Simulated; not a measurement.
# triplet GeH3F: levels of theory compared

Aim: a comparison of 6 runs (U-r2SCAN0/STO-3G, UB3LYP/STO-3G, UBLYP/STO-3G, USVWN5/STO-3G, UMP2/STO-3G, UCCSD/STO-3G) of triplet GeH3F. 

The calculation is run with an electronic-structure code.

57 further runs of the same task are left out: 8 that didn't finish, 49 set aside as unsound or not needed.

### Step 1. The system as given

GeH3F has 5 atoms, charge 0, and is taken as a triplet. As SMILES of the parent species, `[H][Ge]([H])([H])[F]`. Geometry: a GFN2-xTB relaxation, a rough one for these elements and not checked as a minimum. That shape belongs to the parent species and isn't relaxed for this state.

Bond lengths: Ge1–F2 1.735 Å, Ge1–H3 1.493 Å, Ge1–H4 1.492 Å, Ge1–H5 1.493 Å. Angles: F2–Ge1–H3 103.4°, F2–Ge1–H4 103.3°, F2–Ge1–H5 103.4°, H3–Ge1–H4 114.7°, H3–Ge1–H5 114.9°, H4–Ge1–H5 114.9°.

### Step 2. The energy at U-r2SCAN0/STO-3G (run 1)

input.yaml reads:

```yaml
crystal:
  periodic: [false, false, false]
  atoms:
    - symbol: Ge
      position_ang: [-0.001260, 0.000720, -0.139740]
    - symbol: F
      position_ang: [0.010260, -0.018210, 1.594920]
    - symbol: H
      position_ang: [1.448570, 0.011740, -0.494610]
    - symbol: H
      position_ang: [-0.731820, 1.260740, -0.465520]
    - symbol: H
      position_ang: [-0.725750, -1.254990, -0.495050]
basis:
  gaussian:
    orbitals: STO-3G
magnetization:
  spin_polarized: true
  initial_magnetization: 2
hamiltonian:
  xc: {name: r2SCAN0}
accuracy: high
```

On the command line:

```
$ dft run input.yaml --threads 1 --pin off --max-ram 2610MiB --events-out events.jsonl --progress --plain --runs-dir runs
```

Standard output:

```text
Warning: RAYON_NUM_THREADS=1 ignored (pool sized by the plan → 1); use --threads N
Functional definition: r2SCAN0
  name "r2SCAN0"
  parameter a = 0.25
  parameter k0 = 0.174
  parameter k1 = 0.065
  parameter a1 = 4.9479
  exchange = (1 - a)*r2scan_x(k0 = k0, k1 = k1, a1 = a1) + a*exact_x
  correlation = r2scan_c
388 factors; integrals over basis functions are off by at most 4.4e-9 eV
mean field evaluation 1: about -58574.6718 eV, gradient 3.5e1 eV
mean field evaluation 2: about -58560.8770 eV, gradient 6.5e1 eV
mean field evaluation 4: about -58586.2973 eV, gradient 7.9e0 eV
mean field evaluation 8: about -58586.9205 eV, gradient 9.8e-2 eV
mean field evaluation 16: about -58586.9209 eV, gradient 2.2e-3 eV
mean field evaluation 32: about -58586.9220 eV, gradient 6.5e-5 eV
mean field -58586.92201660 eV, -2153.0296724680 hartree, gradient 2.0e-8 eV, S^2 2.004098; 4 other end points of the search recorded, 0 dependent functions left out
reference -58586.92201716 eV, -2153.0296724886 hartree; 23, 21 occupied and 3, 5 virtual orbitals, 388 factors
Total energy: -58586.92201716 eV, -2153.0296724886 hartree
```

Run time: 42 s. Hardware: 1 thread of Arm Neoverse V1, shared host; peak memory 0.23 GiB.

### Step 3. The energy at UB3LYP/STO-3G (run 2)

job.yaml reads:

```yaml
crystal:
  periodic: [false, false, false]
  atoms:
    - {symbol: Ge, position_ang: [-0.001260, 0.000720, -0.139740]}
    - {symbol: F, position_ang: [0.010260, -0.018210, 1.594920]}
    - {symbol: H, position_ang: [1.448570, 0.011740, -0.494610]}
    - {symbol: H, position_ang: [-0.731820, 1.260740, -0.465520]}
    - {symbol: H, position_ang: [-0.725750, -1.254990, -0.495050]}
basis:
  gaussian:
    orbitals: STO-3G
magnetization:
  spin_polarized: true
  initial_magnetization: 2
hamiltonian:
  xc: {name: B3LYP}
accuracy: high
```

On the command line:

```
$ dft run job.yaml --threads 1 --pin off --max-ram 2610MiB --events-out events.jsonl --progress --plain --runs-dir runs
```

Standard output:

```text
Warning: RAYON_NUM_THREADS=1 ignored (pool sized by the plan → 1); use --threads N
Functional definition: B3LYP
  name "B3LYP"
  parameter a0 = 0.2
  parameter ax = 0.72
  parameter ac = 0.81
  exchange = (1 - a0 - ax)*slater_x + ax*b88_x + a0*exact_x
  correlation = (1 - ac)*vwn_rpa_c + ac*lyp_c
388 factors; integrals over basis functions are off by at most 4.4e-9 eV
mean field evaluation 1: about -58566.5618 eV, gradient 4.6e1 eV
mean field evaluation 2: about -58536.6530 eV, gradient 9.3e1 eV
mean field evaluation 4: about -58583.1235 eV, gradient 1.0e1 eV
mean field evaluation 8: about -58584.3491 eV, gradient 1.4e-1 eV
mean field evaluation 16: about -58584.3580 eV, gradient 2.2e-3 eV
mean field evaluation 32: about -58584.3598 eV, gradient 4.1e-5 eV
mean field evaluation 64: about -58584.0979 eV, gradient 2.2e0 eV
mean field -58584.35998989 eV, -2152.9355197229 hartree, gradient 8.6e-8 eV, S^2 2.002729; 8 other end points of the search recorded, 0 dependent functions left out
reference -58584.36001328 eV, -2152.9355205825 hartree; 23, 21 occupied and 3, 5 virtual orbitals, 388 factors
Total energy: -58584.36001328 eV, -2152.9355205825 hartree
```

Run time: 13 s. Hardware: 1 thread of Arm Neoverse V1, shared host; peak memory 0.14 GiB.

Runs 3 to 5 aren't shown in full; the table further down has their settings and results.

### Step 4. A single-point energy at UCCSD/STO-3G (run 6)

Changes to input.yaml since step 2:

```diff
@@ -19,4 +19,7 @@
   initial_magnetization: 2
-hamiltonian:
-  xc: {name: r2SCAN0}
+correlation:
+  method: ccsd
+  frozen_orbitals: {F: 1, Ge: 9, H: 0}
 accuracy: high
+scf:
+  omitted_lower_state_checks: [cluster_reference, increment]
```

On the command line:

```
$ dft run input.yaml --threads 1 --pin off --max-ram 2610MiB --events-out events.jsonl --progress --plain --runs-dir runs
```

Standard output:

```text
Warning: RAYON_NUM_THREADS=1 ignored (pool sized by the plan → 1); use --threads N
[... 16 lines left out ...]
10 core orbitals not correlated: weight in the atoms' cores, before any rotation towards them, 1.000 or more for the frozen orbitals, at most 0.000 for the correlated occupied ones
[... 49 lines left out ...]
Total energy: -58539.96968445 eV, -2151.3042060868 hartree
Checks for a lower state left out: cluster_reference, increment
```

Run time: 1.8 s. Hardware: 1 thread of Arm Neoverse V1, shared host; peak memory 0.092 GiB.

### Step 5. The series

| run | level | frozen core orbitals | energy (Eh) | ⟨S²⟩ | wall time |
| --- | --- | --- | --- | --- | --- |
| 1 | U-r2SCAN0/STO-3G | – | -2153.029672 | 2.004 | 42 s |
| 2 | UB3LYP/STO-3G | – | -2152.935521 | 2.003 | 13 s |
| 3 | UBLYP/STO-3G | – | -2152.834187 | 2.002 | 19 s |
| 4 | USVWN5/STO-3G | – | -2148.915345 | 2.001 | 7.8 s |
| 5 | UMP2/STO-3G | 10 | -2151.284521 | 2.010 | 1.4 s |
| 6 | UCCSD/STO-3G | 10 | -2151.304206 | 2.010 | 1.8 s |

### Step 6. Results

| quantity | value |
| --- | --- |
| run 6: total energy | -2151.30421 Eh |
| run 6: correlation energy (10 core orbitals frozen) | -54.8 mEh |
| run 6: ⟨S²⟩ of the reference determinant | 2.010 |
| run 6: T1 diagnostic | 0.009 |

Totals of different functionals can't be ranked against each other. In runs 1, 2, 3, 4, 5, 6 the basis is minimal, so the values are rough. All runs together took 85 s, the longest 42 s.
